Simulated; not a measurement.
# TiSiMo4: one candidate of a structure search, part 3 of 3

Where does this trial cell of TiSiMo4 go when cell and atoms are let free?

DFT PBE, scalar-relativistic, plane waves, PAW. Earlier steps stand in the parts before.

### Step 4. Spin check on a coarse mesh

Input file input.yaml:

```yaml
crystal:
  lattice:
    - [4.3968473772, 0.0, 0.0]
    - [0.0, 4.3968473772, 0.0]
    - [0.0, 0.0, 6.6803521664]
  atoms:
    - { symbol: Ti, position: [0.0, 0.0, 0.0], spin: 1.0 }
    - { symbol: Si, position: [0.5, 0.5, 0.5] }
    - { symbol: Mo, position: [0.5, 0.5, 0.8437663458], spin: 1.0 }
    - { symbol: Mo, position: [0.5, 0.5, 0.1562336542], spin: 1.0 }
    - { symbol: Mo, position: [0.5, 0.0, 0.5], spin: 1.0 }
    - { symbol: Mo, position: [0.0, 0.5, 0.5], spin: 1.0 }
basis:
  ecutwfc: 420
kpoints:
  mp_grid: { grid: [4, 4, 4] }
hamiltonian:
  xc: pbe
scf:
  occupations: { method: gaussian, width: 0.1 }
  lower_state_search: "off"
output:
  forces: true
  stress: true
  eigenvalues: true
  populations: true
magnetization:
  spin_polarized: true
```

Launch:

```console
$ dft run input.yaml --threads 1 --pin off --max-ram 2560MiB --backend cpu --events-out ev --progress --plain --runs-dir out
```

Output (excerpt; [...] marks lines left out):

```text
[...]
SCF converged after 30 iterations
Magnetization: 0.2003 μB (36.1001 up, 35.8999 down)
Absolute magnetization: 0.2960 μB (∫|ρ↑−ρ↓|, with the PAW one-centre terms)
Spin contamination: 0.0136 ħ² per cell (⟨S²⟩ above its minimum at these occupations)
[...]
        0.000000       0.031632       0.000000
        0.000000       0.000000       0.063629
  P = ⅓ Tr σ = 0.0423 GPa (0.423 kbar)
--- Band table (eV; the first three rows and the last of 36) ---
[...]
--- Löwdin populations: 6 sites ---
  site symbol       q [e]    m [muB]
     0     Ti     11.3679     0.2304
     1     Si      3.9078    -0.0019
     2     Mo     13.9998    -0.0139
     3     Mo     13.9998    -0.0139
     4     Mo     14.0530    -0.0052
     5     Mo     14.0530    -0.0052
  spilling = 0.008595 (of n_electrons = 72.000000)
```

It took 44 s on 1 thread of Arm Neoverse V2, shared host; peak memory 0.48 GiB.

By site:

```csv
atom,moment in the atom's sphere (μB),Löwdin electrons
Ti1,0.19,11.37
Si2,0.00,3.91
Mo3,-0.01,14.00
Mo4,-0.01,14.00
Mo5,0.00,14.05
Mo6,0.00,14.05
```

The Löwdin counts miss 0.62 of the 72 electrons, which the atomic orbitals do not span, so they are no charges.

The same cell is solved with trial moments on Mo and Ti. The largest site moment that stays is 0.19 μB and the cell's total 0.20 μB. The workflow keeps spin only above 0.25 μB on a site, so the next run goes without spin.

### Step 5. Relaxation on the finer mesh

The end of the coarse run is made exact in the group found at a tolerance of 0.06 Å and reduced to its primitive cell.

Input file input.yaml:

```yaml
crystal:
  lattice:
    - [4.3968473772, 0.0, 0.0]
    - [0.0, 4.3968473772, 0.0]
    - [0.0, 0.0, 6.6803521664]
  atoms:
    - { symbol: Ti, position: [0.0, 0.0, 0.0] }
    - { symbol: Si, position: [0.5, 0.5, 0.5] }
    - { symbol: Mo, position: [0.5, 0.5, 0.8437663458] }
    - { symbol: Mo, position: [0.5, 0.5, 0.1562336542] }
    - { symbol: Mo, position: [0.5, 0.0, 0.5] }
    - { symbol: Mo, position: [0.0, 0.5, 0.5] }
basis:
  ecutwfc: 420
kpoints:
  mp_grid: { grid: [8, 8, 6] }
hamiltonian:
  xc: pbe
scf:
  occupations: { method: gaussian, width: 0.1 }
output:
  forces: true
  stress: true
  eigenvalues: true
relax:
  adjacent_minimum: "off"
  f_tol: 0.01
  max_steps: 80
  cell: { stress_tol: 0.05 }
```

Launch:

```console
$ dft run input.yaml --threads 1 --pin off --max-ram 2560MiB --backend cpu --events-out ev --progress --plain --runs-dir out
```

Output (excerpt; [...] marks lines left out):

```text
Warning: RAYON_NUM_THREADS=1 ignored (pool sized by the plan → 1); use --threads N
[...]
[... 5 set-up lines as earlier in the session ...]
[...]
Crystal: 6 atoms, lattice volume = 129.146 Å³
[...]
    - [-1.0470510275208404e-35, 4.396037627613561, 0.0]
    - [0.0, 0.0, 6.686991747068435]
  atoms:
    - { symbol: Ti, position: [9.296628558124807e-36, -1.1977251516602512e-36, 0.0] }
    - { symbol: Si, position: [0.5, 0.5, 0.49999999999999994] }
    - { symbol: Mo, position: [0.5, 0.5, 0.8436949492147586] }
    - { symbol: Mo, position: [0.5, 0.5, 0.15630505078524118] }
    - { symbol: Mo, position: [0.5, 1.7110359309432138e-37, 0.49999999999999994] }
    - { symbol: Mo, position: [-1.6540013999117752e-36, 0.5, 0.49999999999999994] }
```

Wall time 56 s (1 thread of Arm Neoverse V2, shared host); peak memory 0.55 GiB.

The steps of the relaxation:

| step | energy from step 1 (eV/cell) | largest force component (eV/Å) | pressure (GPa) | volume (Å³) |
| --- | --- | --- | --- | --- |
| 1 | 0.0000 | 0.0351 | 0.08 | 129.15 |
| 2 | -0.0002 | 0.0023 | -0.01 | 129.23 |
| 3 | -0.0002 | 0.0022 | -0.01 | 129.23 |

Step 1 is the start. Step 3 repeats the geometry before it on a plane-wave basis chosen anew for that cell, so its energy need not be comparable with the rows above.

|  | before | after | change |
| --- | --- | --- | --- |
| a (Å) | 4.397 | 4.396 | 0.0 % |
| b (Å) | 4.397 | 4.396 | 0.0 % |
| c (Å) | 6.680 | 6.687 | +0.1 % |
| volume (Å³/atom) | 21.52 | 21.54 | +0.1 % |
| shortest distance (Å) | 2.087 | 2.090 | +0.1 % |
| space group (0.01 Å) | P4/mmm | P4/mmm | same |

The run keeps the 16 symmetry operations of the start, so it could not have lowered the symmetry.

### Step 6. What came out

What follows sums up all 3 parts. Changes of volume or cell count from the first structure of part 1.

| quantity | value |
| --- | --- |
| symmetry at the end (tolerance 0.05 Å) | space group P4/mmm (No. 123) |
| conventional cell | a = 4.396 Å, b = 4.396 Å, c = 6.687 Å, α = 90.00°, β = 90.00°, γ = 90.00° |
| volume | 21.54 Å³/atom |
| energy over the elements | +1.64 eV/atom |
| gap on the mesh | none (metal) |

**Reading.** The space group P4/mmm (No. 123) is kept, and the volume per atom grows by 57.4 % from the first guess. The formation energy is positive, so the separate elements lie lower. No finished test with a distortion of lower symmetry is shown, so the end may be a saddle point. Where forces pass 15 eV/Å atoms stand far too close, the PAW spheres overlap strongly and those numbers are rough. Other magnetic orders were not searched.
